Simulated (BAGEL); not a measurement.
# C3H9B (trimethylborane) at B3LYP/def2-SVP (density fitting with cc-pvqz-jkfit)

What is the energy change on altering one bond length of C3H9B (trimethylborane) at B3LYP/def2-SVP (density fitting with cc-pvqz-jkfit)? 

Program for the calculation: BAGEL 1.2.2.

3 further runs of the same task are left out: 3 set aside as unsound or not needed.

### 1 The molecule

C3H9B: 13 atoms, total charge 0, spin state singlet. As SMILES, `CB(C)C`. Geometry: relaxed at PBE0-D4/def2-TZVP.

Bond lengths: C1–B2 1.569 Å, B2–C3 1.568 Å, B2–C4 1.568 Å, C1–H5 1.092 Å, C1–H6 1.095 Å, C1–H7 1.099 Å, C3–H8 1.094 Å, C3–H9 1.092 Å, C3–H10 1.101 Å, C4–H11 1.094 Å, C4–H12 1.100 Å, C4–H13 1.092 Å. Some angles: C1–B2–C3 119.6°, C1–B2–C4 120.3°, C3–B2–C4 120.1°, B2–C1–H5 115.4°, B2–C1–H6 111.8°, B2–C1–H7 107.7°, B2–C3–H8 113.1°, B2–C3–H9 115.1°, B2–C3–H10 106.4°, B2–C4–H11 112.6°.

### 2 A single-point energy at B3LYP/def2-SVP (density fitting with cc-pvqz-jkfit)

job.json

```json
{ "bagel" : [

{
  "title" : "molecule",
  "basis" : "svp",
  "df_basis" : "cc-pvqz-jkfit",
  "angstrom" : "true",
  "geometry" : [
    { "atom" : "C", "xyz" : [   -0.854410,    1.203250,   -0.526250 ] },
    { "atom" : "B", "xyz" : [    0.009670,   -0.001820,   -0.012960 ] },
    { "atom" : "C", "xyz" : [    1.025940,    0.218020,    1.160910 ] },
    { "atom" : "C", "xyz" : [   -0.157970,   -1.424520,   -0.651290 ] },
    { "atom" : "H", "xyz" : [   -1.389200,    1.030580,   -1.462480 ] },
    { "atom" : "H", "xyz" : [   -0.260570,    2.119020,   -0.618160 ] },
    { "atom" : "H", "xyz" : [   -1.603200,    1.429680,    0.246020 ] },
    { "atom" : "H", "xyz" : [    1.086650,   -0.636310,    1.841660 ] },
    { "atom" : "H", "xyz" : [    0.876090,    1.133000,    1.738570 ] },
    { "atom" : "H", "xyz" : [    2.022550,    0.291940,    0.699870 ] },
    { "atom" : "H", "xyz" : [   -0.238440,   -1.389520,   -1.742070 ] },
    { "atom" : "H", "xyz" : [   -1.123710,   -1.821720,   -0.305050 ] },
    { "atom" : "H", "xyz" : [    0.606590,   -2.151600,   -0.368790 ] }
  ]
},
{ "title" : "ks", "xc_func" : "b3lyp" },
{ "title" : "print", "file" : "orbitals.molden", "orbitals" : "true" }

]}
```

Command:

```bash
$ BAGEL_NUM_THREADS=1 BAGEL job.json > job.out
```

The program printed:

```text
* using 1 threads per process

  ===============================================================
  ===============================================================

  *** Geometry ***

  { "atom" : "C", "xyz" : [     -1.614601,      2.273813,     -0.994468 ] },
  { "atom" : "B", "xyz" : [      0.018274,     -0.003439,     -0.024491 ] },
  { "atom" : "C", "xyz" : [      1.938746,      0.411998,      2.193802 ] },
  { "atom" : "C", "xyz" : [     -0.298520,     -2.691953,     -1.230760 ] },
  { "atom" : "H", "xyz" : [     -2.625208,      1.947514,     -2.763687 ] },
  { "atom" : "H", "xyz" : [     -0.492406,      4.004367,     -1.168153 ] },
  { "atom" : "H", "xyz" : [     -3.029609,      2.701704,      0.464910 ] },
  { "atom" : "H", "xyz" : [      2.053471,     -1.202452,      3.480233 ] },
  { "atom" : "H", "xyz" : [      1.655570,      2.141060,      3.285421 ] },
  { "atom" : "H", "xyz" : [      3.822066,      0.551687,      1.322563 ] },
  { "atom" : "H", "xyz" : [     -0.450586,     -2.625812,     -3.292035 ] },
  { "atom" : "H", "xyz" : [     -2.123504,     -3.442552,     -0.576461 ] },
  { "atom" : "H", "xyz" : [      1.146289,     -4.065935,     -0.696912 ] },

  Number of auxiliary basis functions:      883

  Since a DF basis is specified, we compute 2- and 3-index integrals:
    o Being stored without compression. Storage requirement is 0.072 GB

  Number of basis functions:      101
  Number of electrons      :       32

    * METHOD: MOLECULE                             0.80

  *** Kohn-Sham DFT ***

    * Removing 25696 points whose weight is below 1.00e-10
    * Grid points: 168082

  === Nuclear Repulsion ===
   112.8074522869

       - DIIS with orbital gradients will be used.

  === KS iteration (b3lyp / svp) ===
      0       -116.08189653          0.12294143           0.51
      1       -127.01149598          0.11250827           0.52
      2       -123.85902928          0.15310759           0.52
      3       -142.35888897          0.05762579           0.52
      4       -143.59678451          0.03888455           0.52
      5       -144.34416399          0.01712591           0.53
      6       -144.50083421          0.00269301           0.52
      7       -144.50563111          0.00090965           0.52
      8       -144.50611198          0.00021497           0.51
      9       -144.50613639          0.00004929           0.51
     10       -144.50613765          0.00001050           0.51
     11       -144.50613769          0.00000540           0.51
     12       -144.50613771          0.00000028           0.51
     13       -144.50613771          0.00000009           0.51
     14       -144.50613771          0.00000002           0.51
     15       -144.50613771          0.00000001           0.51
    * SCF iteration converged.

    * Permanent dipole moment:
           (    0.014065,    -0.002955,    -0.017010) a.u.

    * METHOD: KS                                   9.38

    * METHOD: PRINT                                0.02

  ===============================================================
```

It took 11 s on 1 thread of Arm Neoverse V2, shared host; peak memory 0.78 GiB.

### 3 The distorted shape

job.json

```json
{ "bagel": [

{
  "title": "molecule",
  "basis": "svp",
  "df_basis": "cc-pvqz-jkfit",
  "angstrom": "true",
  "geometry": [
    { "atom": "C", "xyz": [      -0.757844,       1.161249,       0.782717 ] },
    { "atom": "B", "xyz": [       0.106236,      -0.043821,       1.296007 ] },
    { "atom": "C", "xyz": [       1.122506,       0.176019,       2.469877 ] },
    { "atom": "C", "xyz": [      -0.061404,      -1.466521,       0.657677 ] },
    { "atom": "H", "xyz": [      -1.292634,       0.988579,      -0.153513 ] },
    { "atom": "H", "xyz": [      -0.164004,       2.077019,       0.690807 ] },
    { "atom": "H", "xyz": [      -1.506634,       1.387679,       1.554987 ] },
    { "atom": "H", "xyz": [       1.183216,      -0.678311,       3.150627 ] },
    { "atom": "H", "xyz": [       0.972656,       1.090999,       3.047537 ] },
    { "atom": "H", "xyz": [       2.119116,       0.249939,       2.008837 ] },
    { "atom": "H", "xyz": [      -0.238440,      -1.389520,      -1.742070 ] },
    { "atom": "H", "xyz": [      -1.027144,      -1.863721,       1.003917 ] },
    { "atom": "H", "xyz": [       0.703156,      -2.193601,       0.940177 ] }
  ]
},

{
  "title": "ks",
  "xc_func": "b3lyp"
},

{
  "title": "print",
  "file": "orbitals.molden",
  "orbitals": "true"
}

]}
```

Command:

```bash
$ BAGEL_NUM_THREADS=1 BAGEL job.json > job.out
```

The program printed:

```text
* using 1 threads per process

  ===============================================================
  ===============================================================

  *** Geometry ***

  { "atom" : "C", "xyz" : [     -1.432118,      2.194443,      1.479121 ] },
  { "atom" : "B", "xyz" : [      0.200757,     -0.082810,      2.449098 ] },
  { "atom" : "C", "xyz" : [      2.121229,      0.332628,      4.667391 ] },
  { "atom" : "C", "xyz" : [     -0.116037,     -2.771323,      1.242829 ] },
  { "atom" : "H", "xyz" : [     -2.442724,      1.868144,     -0.290098 ] },
  { "atom" : "H", "xyz" : [     -0.309923,      3.924997,      1.305436 ] },
  { "atom" : "H", "xyz" : [     -2.847126,      2.622333,      2.938500 ] },
  { "atom" : "H", "xyz" : [      2.235954,     -1.281822,      5.953822 ] },
  { "atom" : "H", "xyz" : [      1.838053,      2.061689,      5.759010 ] },
  { "atom" : "H", "xyz" : [      4.004549,      0.472316,      3.796152 ] },
  { "atom" : "H", "xyz" : [     -0.450586,     -2.625812,     -3.292035 ] },
  { "atom" : "H", "xyz" : [     -1.941021,     -3.521922,      1.897128 ] },
  { "atom" : "H", "xyz" : [      1.328772,     -4.145305,      1.776677 ] },

  Number of auxiliary basis functions:      883

  Since a DF basis is specified, we compute 2- and 3-index integrals:
    o Being stored without compression. Storage requirement is 0.072 GB

  Number of basis functions:      101
  Number of electrons      :       32

    * METHOD: MOLECULE                             0.81

  *** Kohn-Sham DFT ***

    * Removing 24498 points whose weight is below 1.00e-10
    * Grid points: 169280

  === Nuclear Repulsion ===
   110.0132896538

       - DIIS with orbital gradients will be used.

  === KS iteration (b3lyp / svp) ===
      0       -114.13231424          0.12119579           0.52
      1       -125.56548358          0.11101312           0.51
      2       -118.04287439          0.13134275           0.51
      3       -140.77175560          0.05697626           0.53
      4       -143.81506137          0.02622537           0.52
      5       -144.16623286          0.01234276           0.53
      6       -144.25841968          0.00964477           0.52
      7       -144.32835442          0.00355251           0.52
      8       -144.32917285          0.00290885           0.53
      9       -144.33560508          0.00099850           0.52
     10       -144.33647282          0.00037895           0.52
     11       -144.33661555          0.00007191           0.51
     12       -144.33661998          0.00002257           0.51
     13       -144.33662032          0.00000321           0.52
     14       -144.33662033          0.00000248           0.51
     15       -144.33662033          0.00000044           0.51
     16       -144.33662033          0.00000020           0.51
     17       -144.33662033          0.00000004           0.51
     18       -144.33662033          0.00000004           0.51
     19       -144.33662033          0.00000001           0.52
    * SCF iteration converged.

    * Permanent dipole moment:
           (   -0.076958,    -0.071795,    -0.713664) a.u.

    * METHOD: KS                                  11.49

    * METHOD: PRINT                                0.02

  ===============================================================
```

Wall time 13 s (1 thread of Arm Neoverse V2, shared host); peak memory 0.77 GiB.

### 4 What came out

At B3LYP/def2-SVP (density fitting with cc-pvqz-jkfit):

| quantity | value |
| --- | --- |
| first shape: total energy | -144.50614 Eh |
| first shape: dipole moment | 0.06 D |
| first shape: HOMO energy | -8.21 eV |
| first shape: LUMO energy | -0.22 eV |
| first shape: HOMO–LUMO gap | 7.98 eV |
| distorted shape: total energy | -144.33662 Eh |
| distorted shape: dipole moment | 1.83 D |
| distorted shape: HOMO energy | -6.86 eV |
| distorted shape: LUMO energy | -3.28 eV |
| distorted shape: HOMO–LUMO gap | 3.58 eV |
| energy change with the C4–H11 bond stretched from 1.094 to 2.408 Å | 4.613 eV |

In words: One bond (distorted shape) is far stretched, which a spin-restricted single reference describes badly; a broken-symmetry solution may lie lower. With the C4–H11 bond stretched from 1.094 to 2.408 Å the energy rises by 4.61 eV (106 kcal/mol). The first shape isn't relaxed at this level, so the change isn't measured from a minimum. A restricted reference can't describe the breaking bond well at this length.
